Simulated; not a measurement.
# Cl2HISn: rigid scan of one bond length

How does the energy of Cl2HISn change as one bond is stretched? The task is a rigid scan of one bond length, for Cl2HISn. SMILES: [Cl][SnH]([Cl])[I].

All numbers are computed with an electronic-structure code, driven from Python. Level of theory: r2SCAN0/def2-SVP.

### 1 Starting point

Bond lengths: Cl1–Sn2 2.386 Å, Sn2–Cl3 2.352 Å, Sn2–I4 2.665 Å, Sn2–H5 1.766 Å. Angles: Cl1–Sn2–Cl3 110.3°, Cl1–Sn2–I4 111.2°, Cl1–Sn2–H5 108.3°, Cl3–Sn2–I4 108.6°, Cl3–Sn2–H5 110.0°, I4–Sn2–H5 108.4°.

No structure file is read: the coordinates are typed or built in the script.

### 2 The script

Contents of scan.py:

```python
"""Stretching a bond of Cl2HISn, the rest held rigid."""

import warnings

import dft as az
from ase import Atoms
import numpy as np

BASIS = "def2-SVP"
FUNCTIONAL = "r2scan0"

warnings.simplefilter("ignore", az.DeckWarning)

atoms = Atoms(["Cl", "Sn", "Cl", "I", "H"], positions=[
    (0.0507, -1.3553, 1.9578),
    (0.1445, -0.0437, -0.0332),
    (0.4888, 2.2215, 0.4977),
    (-2.1113, -0.2561, -1.437),
    (1.4771, -0.6401, -1.0267),
])
geometry = az.Crystal.molecule_from_ase(atoms)

symbols = [site.symbol for site in geometry.cartesian_sites]
start = np.array([site.position_ang for site in geometry.cartesian_sites])
axis = (start[4] - start[1]) / np.linalg.norm(start[4] - start[1])
moving = [4]
lengths, energies = [1.554, 1.625, 1.695, 1.766, 1.837, 1.907, 1.978, 2.084], []
for length in lengths:
    xyz = start.copy()
    xyz[moving] += (length - np.linalg.norm(start[4] - start[1])) * axis
    point = az.Crystal.molecule()
    for symbol, place in zip(symbols, xyz):
        point = point.atom(symbol, place.tolist())
    job = point.calculation().basis(gaussian=BASIS).functional(FUNCTIONAL)
    report = job.run().report
    energies.append(report["free_energy_ev"])
    print(f"r = {length:6.3f} A  E = {energies[-1]:.5f} eV  <S^2> = {abs(report['mean_field']['state']['spin_squared']):.3f}")

# quartic fit about the minimum
fit = np.polynomial.Polynomial.fit(lengths, np.array(energies) - min(energies), 4).convert()
roots = [r.real for r in fit.deriv().roots() if abs(r.imag) < 1e-9 and fit.deriv(2)(r.real) > 0]
r_e = min(roots, key=lambda r: abs(r - lengths[int(np.argmin(energies))]))
print(f"minimum of the fit at {r_e:.4f} A, force constant {fit.deriv(2)(r_e):.2f} eV/A^2")
```

### 3 The calls as engine input

The package turns the script's settings into the engine's input (first run):

```yaml
crystal:
  periodic: [false, false, false]
  atoms:
    - { symbol: Cl, position_ang: [0.0507, -1.3553, 1.9578] }
    - { symbol: Sn, position_ang: [0.1445, -0.0437, -0.0332] }
    - { symbol: Cl, position_ang: [0.4888, 2.2215, 0.4977] }
    - { symbol: I, position_ang: [-2.1113, -0.2561, -1.437] }
    - { symbol: H, position_ang: [1.317164863700368, -0.5685216454381655, -0.9074627510778293] }
basis:
  gaussian:
    orbitals: def2-SVP
hamiltonian:
  xc: r2scan0
```

### 4 Launch

Launch:

```sh
python scan.py
```

The program printed:

```text
r =  1.554 A  E = -38991.40431 eV  <S^2> = 0.000
r =  1.625 A  E = -38991.54267 eV  <S^2> = 0.000
r =  1.695 A  E = -38991.58223 eV  <S^2> = 0.000
r =  1.766 A  E = -38991.54801 eV  <S^2> = 0.000
r =  1.837 A  E = -38991.45772 eV  <S^2> = 0.000
r =  1.907 A  E = -38991.32832 eV  <S^2> = 0.000
r =  1.978 A  E = -38991.16765 eV  <S^2> = 0.000
r =  2.084 A  E = -38990.89182 eV  <S^2> = 0.000
minimum of the fit at 1.6950 A, force constant 14.92 eV/A^2
```

It took 53 s on 1 thread of Arm Neoverse V2, shared host; peak memory 0.32 GiB.

### 5 What changed from run to run

The engine's inputs for some of the other runs:

Run 2, against run 1:

```diff
@@ -8 +8 @@
-    - { symbol: H, position_ang: [1.317164863700368, -0.5685216454381655, -0.9074627510778293] }
+    - { symbol: H, position_ang: [1.3707422159028941, -0.5924999831641048, -0.9474065447242423] }
```

Run 3, against run 1:

```diff
@@ -8 +8 @@
-    - { symbol: H, position_ang: [1.317164863700368, -0.5685216454381655, -0.9074627510778293] }
+    - { symbol: H, position_ang: [1.423564957511019, -0.6161405978234816, -0.9867877497277482] }
```

Run 4, against run 1:

```diff
@@ -8 +8 @@
-    - { symbol: H, position_ang: [1.317164863700368, -0.5685216454381655, -0.9074627510778293] }
+    - { symbol: H, position_ang: [1.4771423097135454, -0.640118935549421, -1.0267315433741613] }
```

### 6 What each run gave

One row for each of the 8 runs:

| run | distance (Å) | energy from run 3 (eV) | SCF cycles | CPU time (s) |
| --- | --- | --- | --- | --- |
| 1 | 1.55 | 0.1779 | 15 | 6.5 |
| 2 | 1.62 | 0.0396 | 15 | 6.4 |
| 3 | 1.70 | 0.0000 | 16 | 6.5 |
| 4 | 1.77 | 0.0342 | 16 | 6.5 |
| 5 | 1.84 | 0.1245 | 16 | 6.5 |
| 6 | 1.91 | 0.2539 | 16 | 6.5 |
| 7 | 1.98 | 0.4146 | 16 | 6.8 |
| 8 | 2.08 | 0.6904 | 16 | 6.8 |

### 7 What came out

| quantity | value |
| --- | --- |
| bond length at the fit's minimum | 1.6950 Å |
| runs compared | 8 |
| range of energy | 0.690 eV |
| lowest point, distance (Å) | 1.70 |

In words: The lowest point, at 1.70, lies inside the range. The ends stand 0.178 and 0.69 eV above it. Reading the output:
- The rest of the molecule is held rigid at a force-field or estimated start geometry, and the basis set is modest; single-reference methods fail as a bond breaks.
- def2 sets replace the cores of elements past krypton by effective core potentials.
- The orbitals are restricted, so S² is zero by construction.
